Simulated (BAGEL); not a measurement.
**SiH2O2F (SMILES O[Si](O)F) at UHF/6-31G(d) (density fitting with qzvpp-jkfit, spherical functions)**

Aim: the electronic atomisation energy of SiH2O2F at UHF/6-31G* (density fitting with qzvpp-jkfit, spherical functions), from 5 runs. 

The results are computed with BAGEL 1.2.2.

24 further runs of the same task are left out: 2 that didn't finish, 22 set aside as unsound or not needed.

**1. The structure to begin with**

The species is SiH2O2F (6 atoms), meant as a doublet with charge 0. SMILES: `O[Si](O)F`. Geometry: relaxed at PBE0-D4/def2-TZVP. This is one conformer, not always the lowest.

Bond lengths: O1–Si2 1.630 Å, Si2–O3 1.639 Å, Si2–F4 1.594 Å, O1–H5 0.959 Å, O3–H6 0.959 Å. Angles: O1–Si2–O3 107.8°, O1–Si2–F4 105.4°, O3–Si2–F4 111.3°, Si2–O1–H5 117.1°, Si2–O3–H6 117.8°.

**2. The energy at UHF/6-31G(d) (density fitting with qzvpp-jkfit, spherical functions)**

Contents of input.json:

```json
{ "bagel": [

{
  "title": "molecule",
  "basis": "6-31gs.json",
  "df_basis": "qzvpp-jkfit",
  "angstrom": "true",
  "geometry": [
    { "atom": "O", "xyz": [   -0.887300,    1.032000,   -0.626300 ] },
    { "atom": "Si", "xyz": [    0.382900,    0.026200,   -0.446500 ] },
    { "atom": "O", "xyz": [    0.346300,   -0.560700,    1.083400 ] },
    { "atom": "F", "xyz": [    0.159400,   -1.133900,   -1.516300 ] },
    { "atom": "H", "xyz": [   -1.051600,    1.658800,    0.081100 ] },
    { "atom": "H", "xyz": [    1.092300,   -1.086600,    1.378500 ] }
  ]
},
{ "title": "uhf", "nopen": 1 },
{ "title": "print", "file": "orbitals.molden", "orbitals": "true" }

]}
```

The basis set 6-31G* is read from a file made from the Basis Set Exchange's data (not shown).

Run with:

```sh
$ BAGEL_NUM_THREADS=1 BAGEL input.json > input.out
```

What it wrote:

```text
* using 1 threads per process

  ===============================================================
  ===============================================================

  *** Geometry ***

  { "atom" : "O", "xyz" : [     -1.676754,      1.950197,     -1.183535 ] },
  { "atom" : "Si", "xyz" : [      0.723576,      0.049511,     -0.843763 ] },
  { "atom" : "O", "xyz" : [      0.654412,     -1.059569,      2.047329 ] },
  { "atom" : "F", "xyz" : [      0.301222,     -2.142760,     -2.865392 ] },
  { "atom" : "H", "xyz" : [     -1.987236,      3.134678,      0.153257 ] },
  { "atom" : "H", "xyz" : [      2.064148,     -2.053376,      2.604987 ] },

  Number of auxiliary basis functions:      395

  Since a DF basis is specified, we compute 2- and 3-index integrals:
    o Being stored without compression. Storage requirement is 0.013 GB

  Number of basis functions:       64
  Number of electrons      :       41

    * METHOD: MOLECULE                             0.14

  *** Open-shell HF ***

  === Nuclear Repulsion ===
   177.5318123184

      * DIIS with orbital gradients will be used.

  === UHF iteration (6-31gs.json) ===
      0       -538.99478455          0.06460774           0.06
      1       -539.21463964          0.04159763           0.06
      2       -539.29607991          0.02577797           0.06
      3       -539.34497690          0.00102789           0.06
      4       -539.34550066          0.00037890           0.06
      5       -539.34555367          0.00013286           0.06
      6       -539.34556748          0.00005071           0.06
      7       -539.34557073          0.00001645           0.06
      8       -539.34557134          0.00000567           0.06
      9       -539.34557143          0.00000249           0.06
     10       -539.34557144          0.00000118           0.06
     11       -539.34557145          0.00000040           0.06
     12       -539.34557145          0.00000015           0.06
     13       -539.34557145          0.00000008           0.06
     14       -539.34557145          0.00000004           0.06
     15       -539.34557145          0.00000002           0.06
     16       -539.34557145          0.00000001           0.06
    * SCF iteration converged.

    * S^2 (UHF) is 0.7532

    * Permanent dipole moment:
           (   -0.834552,    -0.414455,    -0.819501) a.u.

    * METHOD: UHF                                  1.09

    * METHOD: PRINT                                0.01

  ===============================================================
```

It took 1.4 s on 1 thread of Arm Neoverse V1, shared host.

**3. The F atom, same level**

Contents of input.json:

```json
{ "bagel": [

{
  "title": "molecule",
  "basis": "6-31gs.json",
  "df_basis": "qzvpp-jkfit",
  "angstrom": "true",
  "geometry": [
    { "atom": "F", "xyz": [    0.000000,    0.000000,    0.000000 ] }
  ]
},
{
  "title": "uhf",
  "nopen": 1
},
{
  "title": "print",
  "file": "orbitals.molden",
  "orbitals": "true"
}

]}
```

The basis set 6-31G* is read from a file made from the Basis Set Exchange's data (not shown).

Run the same way, it converges to -99.36340 Eh (log not shown).

**4. The H atom**

Contents of calc.json:

```json
{ "bagel": [

{
  "title": "molecule",
  "basis": "6-31gs.json",
  "df_basis": "qzvpp-jkfit",
  "angstrom": "true",
  "geometry": [
    { "atom": "H", "xyz": [    0.000000,    0.000000,    0.000000 ] }
  ]
},
{
  "title": "uhf",
  "nopen": 1
},
{
  "title": "print",
  "file": "orbitals.molden",
  "orbitals": "true"
}

]}
```

The basis set 6-31G* is read from a file made from the Basis Set Exchange's data (not shown).

Run the same way, it converges to -0.49823 Eh (log not shown).

**5. The O atom**

Contents of hf.json:

```json
{ "bagel" : [

{
  "title" : "molecule",
  "basis" : "6-31gs.json",
  "df_basis" : "qzvpp-jkfit",
  "angstrom" : true,
  "geometry" : [
    { "atom" : "O", "xyz" : [    0.000000,    0.000000,    0.000000 ] }
  ]
},
{
  "title" : "uhf",
  "nopen" : 2
},
{
  "title" : "print",
  "file" : "orbitals.molden",
  "orbitals" : true
}

]}
```

The basis set 6-31G* is read from a file made from the Basis Set Exchange's data (not shown).

Run the same way, it converges to -74.78316 Eh (log not shown).

**6. The Si atom, same level**

Contents of input.json:

```json
{ "bagel": [

{
  "title": "molecule",
  "basis": "6-31gs.json",
  "df_basis": "qzvpp-jkfit",
  "angstrom": true,
  "geometry": [
    { "atom": "Si", "xyz": [    0.000000,    0.000000,    0.000000 ] }
  ]
},
{ "title": "uhf", "nopen": 2 },
{ "title": "print", "file": "orbitals.molden", "orbitals": true }

]}
```

The basis set 6-31G* is read from a file made from the Basis Set Exchange's data (not shown).

Run the same way, it converges to -288.83102 Eh (log not shown).

**7. Outcome**

Level: UHF/6-31G* (density fitting with qzvpp-jkfit, spherical functions).

| quantity | value |
| --- | --- |
| molecule: total energy | -539.34557 Eh |
| molecule: dipole moment | 3.15 D |
| molecule: ⟨S²⟩ | 0.753 |
| F atom: total energy | -99.36340 Eh |
| F atom: dipole moment | 0.00 D |
| F atom: ⟨S²⟩ | 0.753 |
| H atom: total energy | -0.49823 Eh |
| H atom: dipole moment | 0.00 D |
| H atom: ⟨S²⟩ | 0.750 |
| O atom: total energy | -74.78316 Eh |
| O atom: dipole moment | 0.00 D |
| O atom: ⟨S²⟩ | 2.006 |
| Si atom: total energy | -288.83102 Eh |
| Si atom: dipole moment | 0.00 D |
| Si atom: ⟨S²⟩ | 2.006 |
| electronic atomisation energy | 16.010 eV |

In words: Taking the molecule apart into free atoms costs 16.01 eV (369 kcal/mol), before zero-point energy and without spin-orbit coupling. Hartree–Fock lacks the correlation of the bonding pairs, which as a rule makes this value much too low; in minimal bases other errors can mask that.
